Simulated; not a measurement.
# CuH2: a trial structure relaxed, part 3 of 3

Aim: relax CuH2 from this start, MoSi2 (C11b) type (I4/mmm, No. 139), and see where it ends.

DFT PBE, scalar-relativistic, plane waves, PAW. Earlier steps stand in the parts before.

## (6) Relaxation repeated from the new cell (candidate A)

Input file input.yaml:

```yaml
crystal:
  lattice:
    - [-1.18507922, 1.18507922, 4.8006380694]
    - [1.18507922, -1.18507922, 4.8006380694]
    - [1.18507922, 1.18507922, -4.8006380694]
  atoms:
    - { symbol: Cu, position: [0.0, 0.0, 0.0] }
    - { symbol: H, position: [0.6023515495, 0.6023515495, 0.0] }
    - { symbol: H, position: [0.3976484505, 0.3976484505, 0.0] }
basis:
  ecutwfc: 420
kpoints:
  mp_grid: { grid: [26, 26, 26] }
hamiltonian:
  xc: pbe
scf:
  occupations: { method: gaussian, width: 0.1 }
output:
  forces: true
  stress: true
  eigenvalues: true
relax:
  adjacent_minimum: "off"
  f_tol: 0.01
  max_steps: 80
  cell: { stress_tol: 0.05 }
```

The run is started by

```console
$ dft run input.yaml --threads 1 --pin off --max-ram 2560MiB --backend cpu --events-out ev --progress --plain --runs-dir out
```

The program printed:

```text
Warning: RAYON_NUM_THREADS=1 ignored (pool sized by the plan → 1); use --threads N
basis.fft_grid_basis auto: the FFT boxes are laid along the combinations [[1, 0, 1], [0, 1, 1], [0, 0, 1]] of the cell's own vectors, 2.370, 2.370 and 5.085 Å long. The dense box has 16×16×36 points. Along the cell's own vectors, as sized, it would have 36×36×36, 5.06 times as many. Of the 16 symmetry operations that the crystal satisfies within crystal.symmetry.tolerance (time reversal apart; of a slab, those that keep its plane) the dense box along the cell's own vectors carries 16, and the one as laid loses 12 of those. basis.fft_grid_basis: typed keeps the cell's own vectors: state it where this run's energies or levels are differenced outside the engine with another run's, or held beside a run that keeps those vectors.
Engine: dft, aarch64-unknown-linux-gnu
Pseudopotentials: kind: paw
Pseudopotential: Cu, paw, valence charge 19, recommended cutoff 420 eV (normal), Cu.paw
Pseudopotential: H, paw, valence charge 1, recommended cutoff 420 eV (normal), H.paw
Functional definition: PBE
  parameter kappa = 0.804
  parameter beta = 0.06672455060314922
  exchange = pbe_x(kappa = kappa, mu = beta*pi^2/3)
  correlation = pbe_c(beta = beta)
Crystal: 3 atoms, lattice volume = 26.968 Å³
Basis set: ecut = 420 eV, 509 PW (Γ), FFT grids on a1+a3, a2+a3, a3, exchange–correlation on 32×32×72 points (8 copies of the dense FFT grid, shifted against one another)
Bands: 15, of which v1, the nominal top of the filled ones, is band 11 counted from 1 (10 counted from 0)
Symmetry: 16 space group operations
Space group: I4/mmm (ITA 139), of the structure as read, at distance tolerance 3.0e-5 Å
k-points: 1330 of 17576
Non-local potential: Cu, projectors of the file, l = 0: 3, l = 1: 2, l = 2: 3, l = 3: 1
Non-local potential: H, projectors of the file, l = 0: 2, l = 1: 1
PAW form: soft (Blöchl's): semilocal exchange-correlation on the pseudo side does not see the compensation charge
PAW one-centre angular grid: Cu, 590 points (default); XC on 64 Gauss nodes
PAW one-centre angular grid: H, 110 points (default); XC on 64 Gauss nodes
Initial density: superposition of atomic densities (neutral atoms: chi_scale 0, normalization atom), corrected by the library's trained network
Initial wavefunctions: pseudopotential atomic-orbital guess
Functional: x = pbe(κ = 0.804, μ = 0.2195149727645171), c = pbe(β = 0.06672455060314922)
SCF iter   1: F=—  HF=-6655.110053 eV  |F-HF|=—  |Δ(HF+E_count)|=         —  Δρ=7.54e-3  dr2=1.22e-2  ethr=1.77e-3  ⟨swp⟩=5.0  Hψ=90127  notcnv=0
preconditioner: auto → LDOS  [metal: Δε(μ)=0.004 eV  Ē_g=11.940 eV  σ=0.100 eV  W_gap=0.02  n_scr=2 (ndim 8)  ℏωp=25.8 eV  f_vac=0.243  D(μ)=0.52/eV (n_scr^D=2)  β→1.0]
SCF iter   2: F=—  HF=-6655.107410 eV  |F-HF|=—  |Δ(HF+E_count)|=   2.64e-3  Δρ=2.91e-3  dr2=1.28e-3  ethr=5.80e-5  ⟨swp⟩=2.6  Hψ=40078  notcnv=0  defer=1
SCF iter   3: F=—  HF=-6655.108904 eV  |F-HF|=—  |Δ(HF+E_count)|=   1.49e-3  Δρ=6.56e-3  dr2=6.21e-3  ethr=6.10e-6  ⟨swp⟩=2.0  Hψ=35833  notcnv=0  defer=1  recentre
SCF iter   4: F=—  HF=-6655.107155 eV  |F-HF|=—  |Δ(HF+E_count)|=   1.75e-3  Δρ=5.28e-4  dr2=6.78e-5  ethr=6.10e-6  ⟨swp⟩=2.0  Hψ=33978  notcnv=0  defer=1
SCF iter   5: F=—  HF=-6655.107144 eV  |F-HF|=—  |Δ(HF+E_count)|=   1.10e-5  Δρ=1.11e-4  dr2=2.17e-6  ethr=3.23e-7  ⟨swp⟩=2.1  Hψ=25966  notcnv=0  defer=1
SCF iter   6: F=—  HF=-6655.107144 eV  |F-HF|=—  |Δ(HF+E_count)|=   9.62e-8  Δρ=3.21e-5  dr2=1.55e-7  ethr=1.03e-8  ⟨swp⟩=2.0  Hψ=25261  notcnv=0  defer=1
SCF iter   7: F=-6655.107144 eV  HF=-6655.107144 eV  |F-HF|=2.48e-9  |Δ(HF+E_count)|=   2.82e-8  Δρ=4.69e-6  dr2=3.21e-9  ethr=4.76e-10  ⟨swp⟩=5.7  Hψ=78284  notcnv=0
SCF 1 converged in 7 iterations: F = -6655.107144 eV  dr2 = 3.21e-9
relax step   1: F+E_penalty+E_count = -6655.10714362 eV  Δ(F+E_penalty+E_count) = +0.000e0 eV  max|allowed force component| = 8.371e-5 eV/Å  Δτ_max = 0.0000 Å  P = +0.004 GPa  Ω = 26.968 Å³  (7 SCF iters, dr2 threshold 1.00e-7 eV, accepted)
Initial density: handed on by an earlier stage of this run
Initial wavefunctions: pseudopotential atomic-orbital guess (no wavefunctions were taken with the density)
iter 1 solved again at ethr=2.20e-9 eV; its pass at ethr=3.10e-3 eV (dr2=4.61e-7 eV) is discarded
SCF iter   1: F=—  HF=-6655.107149 eV  |F-HF|=—  |Δ(HF+E_count)|=         —  Δρ=4.91e-6  dr2=3.58e-9  ethr=2.20e-9  ⟨swp⟩=4.1  Hψ=161262  notcnv=0
preconditioner: auto → LDOS  [metal: Δε(μ)=0.003 eV  Ē_g=11.892 eV  σ=0.100 eV  W_gap=0.01  n_scr=2 (ndim 8)  ℏωp=25.8 eV  f_vac=0.239  D(μ)=0.53/eV (n_scr^D=2)  β→1.0]
SCF iter   2: F=—  HF=-6655.107144 eV  |F-HF|=—  |Δ(HF+E_count)|=   5.17e-6  Δρ=5.95e-6  dr2=4.83e-9  ethr=1.71e-11  ⟨swp⟩=2.0  Hψ=33543  notcnv=0
SCF iter   3: F=—  HF=-6655.107144 eV  |F-HF|=—  |Δ(HF+E_count)|=   1.31e-9  Δρ=2.24e-6  dr2=7.73e-10  ethr=1.71e-11  ⟨swp⟩=2.1  Hψ=32116  notcnv=0
SCF iter   4: F=—  HF=-6655.107144 eV  |F-HF|=—  |Δ(HF+E_count)|=  1.48e-10  Δρ=5.63e-7  dr2=4.90e-11  ethr=3.68e-12  ⟨swp⟩=2.5  Hψ=27239  notcnv=0
SCF iter   5: F=-6655.107144 eV  HF=-6655.107144 eV  |F-HF|=0.00e0  |Δ(HF+E_count)|=  1.27e-11  Δρ=5.73e-8  dr2=5.90e-13  ethr=1.00e-12  ⟨swp⟩=5.9  Hψ=83928  notcnv=0
SCF 2 converged in 5 iterations: F = -6655.107144 eV  dr2 = 5.90e-13
relax step   2: F+E_penalty+E_count = -6655.10714362 eV  Δ(F+E_penalty+E_count) = -2.428e-9 eV  max|allowed force component| = 7.660e-5 eV/Å  Δτ_max = 0.0000 Å  P = +0.004 GPa  Ω = 26.968 Å³  stress off target by 9.40e-3 GPa  SCF on the basis re-selected at this cell (its energy is not comparable with the rows above)  (5 SCF iters)
basis re-selected at this cell: Δ(F+E_penalty+E_count) = -2.428e-9 eV, ΔP = -0.000 GPa vs the last step (what re-selecting the basis moved, of the pressure what is left beyond the Pulay correction that the steps carried, after the strain that the cell walked since its last selection, with what the two solves' SCF thresholds leave and, on support functions, any second-order correction that the steps lacked; it is no measure of the basis error at this ecutwfc). This SCF's stress stands 9.40e-3 GPa from its target on what of the cell is left free (relax.cell.stress_tol is 5.00e-2 GPa) and its largest allowed force component is 7.66e-5 eV/Å (relax.f_tol is 1.00e-2 eV/Å): within both
SCF converged after 5 iterations
Free energy (F): -6655.107144 eV
Harris-Foulkes:  -6655.107144 eV  (|F-HF|=0.00e0)
Internal energy: -6655.104496 eV  (E = F + TS)
E sigma→0 (E₀):  -6655.105820 eV
Entropy (-TS):   -0.002647 eV (-0.882 meV/atom)
Fermi energy:    7.079832 eV
--- Per-component energies (eV) ---
  E_band       = -563.701423
  E_kinetic    = 323.685079
  E_local      = -6498.771900  (includes V_loc(G=0)·N_el)
  E_nonlocal   = 394.212426
  E_hartree    = 2904.348832
  E_xc         = -106.155287
  E_vxc        = -137.064950  (∫ρ·V_xc dr)
  E_paw        = -1664.644229  (= ΣΔE_a)
  E_vpaw       = -454.457955  (= ΣTr[D̂ρ^β])
  E_aug_tail   = -0.001718  (compensation charges beyond the density's cutoff)
  E_ewald      = -2007.777699
  E_smearing   = -0.002647  (= −TS)
  E_closure    = -0.000000  (closes the sum)
  Σ components = -6655.107144   (vs F -6655.107144, Δ=0.00e0)
--- Forces (eV/Å), atoms counted from 1 ---
  atom   1  Cu     0.00000000     0.00000000    -0.00000000
  atom   2  H      0.00000000     0.00000000     0.00007660
  atom   3  H     -0.00000000     0.00000000    -0.00007660
  max |Σ_I F_I| component: 2.71e-20 eV/Å
--- Stress (GPa, compression-positive) ---
        0.001297       0.000000      -0.000000
        0.000000       0.001297       0.000000
        0.000000       0.000000       0.009401
  P = ⅓ Tr σ = 0.0040 GPa (0.040 kbar)
--- Band table (eV; the first three rows and the last of 1330) ---
  k-point 0: bands = ["-106.6535", "-64.0126", "-64.0126", "-63.9227", "-4.1837", "1.6013", "1.6787", "2.5009", "3.9029", "3.9029", "4.2466", "10.2129", "20.6351", "23.2380", "24.1809"]
  k-point 1: bands = ["-106.6531", "-64.0145", "-64.0144", "-63.9223", "-4.1052", "1.5809", "1.7057", "2.5280", "3.8858", "3.9975", "4.2192", "10.2704", "20.0806", "22.8945", "23.5235"]
  k-point 2: bands = ["-106.6520", "-64.0200", "-64.0195", "-63.9212", "-3.8723", "1.5346", "1.7869", "2.6066", "3.8355", "4.1381", "4.2650", "10.4450", "18.9347", "21.9763", "22.1935"]
  k-point 1329: bands = ["-106.6536", "-64.0126", "-64.0126", "-63.9226", "-3.9721", "0.6007", "1.6782", "2.7797", "3.9040", "3.9040", "4.2466", "13.9681", "15.4892", "22.4043", "23.9410"]
--- Relaxed structure (1 steps of the walk, 1 accepted, 1 SCFs on fresh bases) ---
  F+E_penalty+E_count = -6655.10714362 eV   max|allowed force component| = 7.660e-5 eV/Å   (the final SCF, on the basis selected at the relaxed cell)
  cell:  # Å, volume = 26.9683 Å³
    - [-1.18507922, 1.18507922, 4.8006380694]
    - [1.18507922, -1.18507922, 4.8006380694]
    - [1.18507922, 1.18507922, -4.8006380694]
  atoms:
    - { symbol: Cu, position: [0.0, 0.0, 0.0] }
    - { symbol: H, position: [0.6023515495, 0.6023515495, 0.0] }
    - { symbol: H, position: [0.3976484505, 0.3976484505, 0.0] }
```

It took 54 s on 1 thread of Arm Neoverse V2, shared host; peak memory 0.76 GiB.

Step by step:

```
step  E - E(step 1) (eV/cell)  largest force component (eV/Å)  pressure (GPa)  volume (Å³)
   1                   0.0000                          0.0001            0.00        26.97
   2                   0.0000                          0.0001            0.00        26.97
```

Step 1 is the start. Step 2 repeats the geometry before it on a plane-wave basis chosen anew for that cell, so its energy need not be comparable with the rows above.

Lengths and angles in the start's conventional setting:

|  | before | after | change |
| --- | --- | --- | --- |
| a (Å) | 2.370 | 2.370 | 0.0 % |
| b (Å) | 2.370 | 2.370 | 0.0 % |
| c (Å) | 9.601 | 9.601 | 0.0 % |
| volume (Å³/atom) | 8.99 | 8.99 | 0.0 % |
| shortest distance (Å) | 1.943 | 1.943 | 0.0 % |
| space group (0.01 Å) | I4/mmm | I4/mmm | same |

Forces and stress were held to the start's 16 operations: a distortion of lower symmetry was not tested.

## (7) Ranking

The summary covers parts 1 to 3.

Formation energies count from the elements, computed with the same settings in runs not shown here.

Rows marked E are candidates relaxed earlier by the same steps.

```
candidate                                start  space group at the end  atoms  volume (Å³/atom)  energy above the lowest (meV/atom)  gap on the mesh (eV)  formation energy (eV/atom)
        A  MoSi2 (C11b) type (I4/mmm, No. 139)                  I4/mmm      3              8.99                                 0.0                  0.00                      +0.605
       E1         TbCd2 type (P6/mmm, No. 191)                  P6/mmm      3              6.33                               197.9                  0.00                      +0.802
```

In words: The lowest is A, in I4/mmm; E1 follows 198 meV/atom higher. The ranking holds among these candidates alone. The lowest formation energy here, +0.60 eV/atom, is positive, so the elements lie lower than the structures tried; another structure of the compound can lie lower.
